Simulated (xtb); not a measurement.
# C2H10BNSi2 (SMILES BN(C=C)[SiH2][SiH3]): GFN0-xTB

Aim: the energy change on altering one bond length of C2H10BNSi2 at GFN0-xTB, from 2 runs. 

The calculation is run with xtb 6.7.1.

15 further runs of the same task are left out: 15 set aside as unsound or not needed.

## Step 1: The system as given

The species is C2H10BNSi2 (16 atoms), meant as a singlet with charge 0. SMILES: `BN(C=C)[SiH2][SiH3]`. The coordinates come from a PBE0-D4/def2-TZVP relaxation. This is one conformer, not always the lowest.

Bond lengths: B1–N2 1.408 Å, N2–C3 1.402 Å, C3–C4 1.330 Å, N2–Si5 1.773 Å, Si5–Si6 2.348 Å, B1–H7 1.194 Å, B1–H8 1.198 Å, C3–H9 1.086 Å, C4–H10 1.081 Å, C4–H11 1.084 Å, Si5–H12 1.489 Å, Si5–H13 1.481 Å, Si6–H14 1.489 Å, Si6–H15 1.487 Å, Si6–H16 1.487 Å. Some angles: B1–N2–C3 120.0°, B1–N2–Si5 120.9°, C3–N2–Si5 119.0°, N2–C3–C4 126.1°, N2–Si5–Si6 110.9°, N2–B1–H7 119.5°, N2–B1–H8 118.7°, N2–C3–H9 113.5°, C4–C3–H9 120.4°, C3–C4–H10 119.8°.

## Step 2: Energy and forces at GFN0-xTB

The input, .CHRG:

```
0
```

The input, .UHF:

```
0
```

The input, mol.coord:

```
$coord
     -3.488434426059     -2.540736774559     -1.391216372949  b
     -1.090938891746     -1.623085768441     -0.694096405575  n
      0.885903607225     -1.605511315482     -2.457777797688  c
      3.257509893630     -0.902722169734     -2.016715720201  c
     -0.558414069827     -0.336749195408      2.352897997772  si
      0.471675640707      3.972015341351      2.095328326985  si
     -5.162731772478     -2.534878623573      0.121698362426  h
     -3.789089852487     -3.303241265846     -3.500906618482  h
      0.320308578124     -2.239703402906     -4.325583099268  h
      4.628884142271     -0.946752788438     -3.530764291251  h
      3.924016297785     -0.295175220667     -0.177067337877  h
      1.503655077365     -1.760090912476      3.632620529368  h
     -2.938902069018     -0.696553049537      3.780019167089  h
     -0.284970699594      5.217911775317      4.502461464533  h
      3.222927905549      4.393235294530      1.715493375935  h
     -0.944674089700      5.158763347616     -0.022487740883  h
$end
```

Launch:

```sh
xtb mol.coord --gfn 0 --grad > run.log
```

Standard output:

```text
* xtb version 6.7.1
[...]
          :  # basis functions                  56          :
[...]
          :  # electrons                        34          :
[...]
 Zeroth order Hamiltonian       ...        0 min,  0.001 sec ( 10.142%)
[...]
         ::                     SUMMARY                     ::
         :::::::::::::::::::::::::::::::::::::::::::::::::::::
         :: total energy             -17.758547157826 Eh    ::
         :: gradient norm              0.042257065994 Eh/a0 ::
         :: HOMO-LUMO gap              3.292762902567 eV    ::
         ::.................................................::
         :: H0 energy                -17.859900956606 Eh    ::
         :: repulsion energy           0.236085481649 Eh    ::
         :: electrostat energy        -0.107473427224 Eh    ::
         :: -> Gsolv                   0.000000000000 Eh    ::
         ::    -> Gsasa                0.000000000000 Eh    ::
         ::    -> Gshift               0.000000000000 Eh    ::
         :: dispersion energy         -0.005436320481 Eh    ::
         :: short-range corr.         -0.021821935164 Eh    ::
         :: add. restraining           0.000000000000 Eh    ::
         :: total charge              -0.000000000000 e     ::
         :::::::::::::::::::::::::::::::::::::::::::::::::::::
[...]
        17        2.0000           -0.3786771             -10.3043 (HOMO)
        18                         -0.2576703              -7.0116 (LUMO)
[...]
     #   Z          covCN         q      C6AA      α(0)
     1   5 b        2.767     0.001    36.586     9.865
     2   7 n        2.571    -0.713    38.183     9.250
     3   6 c        2.881     0.277    23.562     7.932
     4   6 c        2.836    -0.454    44.038    10.840
     5  14 si       3.678     0.507   137.238    21.663
     6  14 si       3.662     0.380   141.775    22.026
     7   1 h        0.929     0.075     2.027     2.226
     8   1 h        0.928     0.078     1.996     2.209
     9   1 h        0.925     0.048     2.343     2.393
    10   1 h        0.925     0.153     1.374     1.833
    11   1 h        0.925     0.148     1.403     1.853
    12   1 h        0.910    -0.094     5.369     3.624
    13   1 h        0.913    -0.097     5.469     3.658
    14   1 h        0.910    -0.114     6.067     3.853
[...]
     #   Z sym  total        # sym  WBO       # sym  WBO       # sym  WBO
 ---------------------------------------------------------------------------
     1   5 b    2.961 --     2 n    1.090     8 h    0.887     7 h    0.876
     2   7 n    3.156 --     1 b    1.090     3 c    1.075     5 si   0.872
     3   6 c    3.951 --     4 c    1.882     2 n    1.075     9 h    0.962
     4   6 c    3.972 --     3 c    1.882    10 h    0.977    11 h    0.955
     5  14 si   3.844 --     6 si   1.002     2 n    0.872    12 h    0.862
                            13 h    0.861
     6  14 si   3.721 --     5 si   1.002    15 h    0.865    16 h    0.862
                            14 h    0.862
     7   1 h    0.894 --     1 b    0.876
     8   1 h    0.886 --     1 b    0.887
     9   1 h    0.983 --     3 c    0.962
    10   1 h    0.987 --     4 c    0.977
    11   1 h    0.981 --     4 c    0.955
[...]
          | TOTAL ENERGY              -17.758547157826 Eh   |
          | GRADIENT NORM               0.042257065994 Eh/α |
          | HOMO-LUMO GAP               3.292762902567 eV   |
           -------------------------------------------------
[...]
```

Standard error:

```text
normal termination of xtb
```

It took 0.052 s on 1 thread of Intel Xeon Platinum 8259CL at 2.50GHz (Skylake/Cascade Lake), shared host.

## Step 3: The distorted shape at the same level

The input, input.inp:

```
$chrg 0
$spin 0
$end
```

The input, mol.xyz:

```xyz
16
C2H10BNSi2
B     -2.47351400    -1.53045400    -0.85290300
N     -1.20481400    -1.04485400    -0.48400300
C     -0.15871400    -1.03555400    -1.41730300
C      1.72380000    -0.47770000    -1.06720000
Si    -0.92301400    -0.36415400     1.12839700
Si    -0.37791400     1.91594600     0.99209700
H     -3.35951400    -1.52735400    -0.05230300
H     -2.63261400    -1.93395400    -1.96930300
H     -0.45801400    -1.37115400    -2.40570300
H      2.44950000    -0.50100000    -1.86840000
H      2.07650000    -0.15620000    -0.09370000
H      0.16818600    -1.11735400     1.80559700
H     -2.18271400    -0.55455400     1.88359700
H     -0.77831400     2.57524600     2.26589700
H      1.07798600     2.13884600     0.79109700
H     -1.12741400     2.54394600    -0.12860300
```

Launch:

```sh
xtb mol.xyz --grad --gfn 0 -I input.inp > run.log 2> xtb.err
```

Standard output:

```text
* xtb version 6.7.1
[...]
          :  # basis functions                  56          :
[...]
          :  # electrons                        34          :
[...]
 Zeroth order Hamiltonian       ...        0 min,  0.001 sec ( 10.488%)
[...]
         ::                     SUMMARY                     ::
         :::::::::::::::::::::::::::::::::::::::::::::::::::::
         :: total energy             -17.610371749854 Eh    ::
         :: gradient norm              0.135707647009 Eh/a0 ::
         :: HOMO-LUMO gap              1.302318788545 eV    ::
         ::.................................................::
         :: H0 energy                -17.661699800858 Eh    ::
         :: repulsion energy           0.189159483472 Eh    ::
         :: electrostat energy        -0.110603184980 Eh    ::
         :: -> Gsolv                   0.000000000000 Eh    ::
         ::    -> Gsasa                0.000000000000 Eh    ::
         ::    -> Gshift               0.000000000000 Eh    ::
         :: dispersion energy         -0.005284426333 Eh    ::
         :: short-range corr.         -0.021943821154 Eh    ::
         :: add. restraining           0.000000000000 Eh    ::
         :: total charge               0.000000000000 e     ::
         :::::::::::::::::::::::::::::::::::::::::::::::::::::
[...]
        17        2.0000           -0.3766610             -10.2495 (HOMO)
        18                         -0.3288017              -8.9471 (LUMO)
[...]
     #   Z          covCN         q      C6AA      α(0)
     1   5 B        2.767     0.000    36.597     9.866
     2   7 N        2.567    -0.681    37.027     9.109
     3   6 C        2.402     0.154    26.458     8.360
     4   6 C        2.353    -0.469    45.862    10.990
     5  14 Si       3.677     0.508   137.198    21.660
     6  14 Si       3.662     0.382   141.682    22.019
     7   1 H        0.929     0.075     2.027     2.226
     8   1 H        0.928     0.081     1.968     2.194
     9   1 H        0.925     0.078     2.000     2.212
    10   1 H        0.925     0.183     1.192     1.707
    11   1 H        0.925     0.173     1.248     1.747
    12   1 H        0.910    -0.088     5.152     3.551
    13   1 H        0.913    -0.097     5.468     3.658
    14   1 H        0.910    -0.112     6.025     3.840
[...]
     #   Z sym  total        # sym  WBO       # sym  WBO       # sym  WBO
 ---------------------------------------------------------------------------
     1   5 B    2.874 --     2 N    0.970     8 H    0.885     7 H    0.875
     2   7 N    3.328 --     3 C    1.379     1 B    0.970     5 Si   0.831
                             4 C    0.113
     3   6 C    3.804 --     2 N    1.379     4 C    1.329     9 H    0.967
     4   6 C    3.562 --     3 C    1.329    10 H    0.987    11 H    0.979
                             2 N    0.113
     5  14 Si   3.827 --     6 Si   0.995    13 H    0.863    12 H    0.863
                             2 N    0.831
     6  14 Si   3.723 --     5 Si   0.995    15 H    0.865    16 H    0.862
                            14 H    0.862
     7   1 H    0.896 --     1 B    0.875
     8   1 H    0.886 --     1 B    0.885
     9   1 H    0.998 --     3 C    0.967
[...]
          | TOTAL ENERGY              -17.610371749854 Eh   |
          | GRADIENT NORM               0.135707647009 Eh/α |
          | HOMO-LUMO GAP               1.302318788545 eV   |
           -------------------------------------------------
[...]
```

Standard error:

```text
normal termination of xtb
```

It took 0.051 s on 1 thread of Intel Xeon Platinum 8259CL at 2.50GHz (Skylake/Cascade Lake), shared host.

## Step 4: Outcome

At GFN0-xTB:

| quantity | value |
| --- | --- |
| first shape: total energy | -17.75855 Eh |
| first shape: dipole moment | 0.20 D |
| first shape: HOMO energy | -10.30 eV |
| first shape: LUMO energy | -7.01 eV |
| first shape: HOMO–LUMO gap | 3.29 eV |
| first shape: dispersion energy | -14.27 kJ/mol |
| first shape: largest force on an atom | 1.138 eV/Å |
| first shape: mean polarisability (D4 model) | 110.6 bohr³ |
| distorted shape: total energy | -17.61037 Eh |
| distorted shape: dipole moment | 6.72 D |
| distorted shape: HOMO energy | -10.25 eV |
| distorted shape: LUMO energy | -8.95 eV |
| distorted shape: HOMO–LUMO gap | 1.30 eV |
| distorted shape: dispersion energy | -13.87 kJ/mol |
| distorted shape: largest force on an atom | 4.012 eV/Å |
| distorted shape: mean polarisability (D4 model) | 110.4 bohr³ |
| energy change with the C3–C4 bond stretched from 1.330 to 1.994 Å | 4.032 eV |

**Reading.** With the C3–C4 bond stretched from 1.330 to 1.994 Å the energy rises by 4.03 eV (389 kJ/mol). The first shape isn't relaxed at this level, so the change isn't measured from a minimum. The largest force (first shape) is 1.14 eV/Å: the shape isn't a stationary point for this species at this level.
